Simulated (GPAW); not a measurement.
Write a Python script for GPAW 26.7.0 that does the following.

```
Task                           : single point from a typed occupation
Functional                     : r2SCAN
Potentials or basis            : GPAW PAW data sets (gpaw-data 1.2.1)
Cutoff                         : 600 eV
Basis                          : pw
k mesh                         : 7 × 7 × 7
Occupations                    : gaussian, width 0.05 eV
Spin                           : no spin polarisation
Hubbard terms                  : Gd f U = 7 eV
Maxiter                        : 120
start of the occupation matrix : atoms
Convergence                    : density=0.0001 energy=1e-05
```

The structure of GdO lies in GdO.xyz:

```xyz
2
Lattice="2.8018137600 0.0000000000 0.0000000000 0.0000000000 2.8018137600 0.0000000000 0.0000000000 0.0000000000 2.8018137600" Properties=species:S:1:pos:R:3 pbc="T T T"
Gd     0.0000000000      0.0000000000      0.0000000000
O      1.4009068800      1.4009068800      1.4009068800
```

The cell comes from a database or a generator and needn't be the stable form of this composition.

The input as run:

run.py

```python
import numpy as np
from ase.io import read
from gpaw import PW
from gpaw.dft import DFT
from gpaw.hubbard import aoom

atoms = read('GdO.xyz')

dft = DFT(atoms,
          mode=PW(600),
          xc='MGGA_X_R2SCAN+MGGA_C_R2SCAN',
          kpts={'size': (7, 7, 7), 'gamma': True},
          occupations={'name': 'methfessel-paxton', 'order': 0, 'width': 0.05},
          setups={'Gd': ':f,7.0'},
          nbands=28,
          convergence={'density': 0.0001, 'energy': 1e-05},
          maxiter=120,
          txt='gpaw.txt')
print(f'Energy: {dft.calculate_energy():.6f} eV')
print('Forces (eV/A):')
print(dft.calculate_forces().round(4))
print('Stress (eV/A^3):', dft.calculate_stress().round(6))
dft.write_converged()
dft.write_gpw_file('gs.gpw')
for a, l in {0: 3}.items():
    setup = dft.setups[a]
    for s, D_ii in enumerate(dft.density.D_asii[a]):
        n_mm = aoom(D_ii, l, setup.l_j, setup.n_j, setup.N0_q)[0] / 2
        print(f'atom {a} spin {s} trace {n_mm.trace():.4f} eigenvalues', *np.linalg.eigvalsh(n_mm).round(3))
        np.savetxt(f'occupation-{a}-{s}.dat', n_mm, fmt='%8.4f')
```

Potentials or basis: GPAW PAW data sets (gpaw-data 1.2.1), pw.

Launch:

```console
$ OMP_NUM_THREADS=1 python run.py
```

It gave:

The pressure is 36.7 GPa. The band gap on the k mesh is none (metal or under the smearing width).

Caveat: the cutoff is short for stress and forces, so pressures can be off by a GPa or more; one-centre terms of the f shell are cut off; the pressure on the cell as given is tens of GPa; the PAW data sets were made with another functional, which shifts forces and pressure a little; the run has no spin polarisation; U without spin polarisation on a metal has little footing.

Run time: 47 s on 1 thread of Intel(R) Xeon(R) Processor @ 2.70GHz (shared host), peak memory 0.93 GiB.
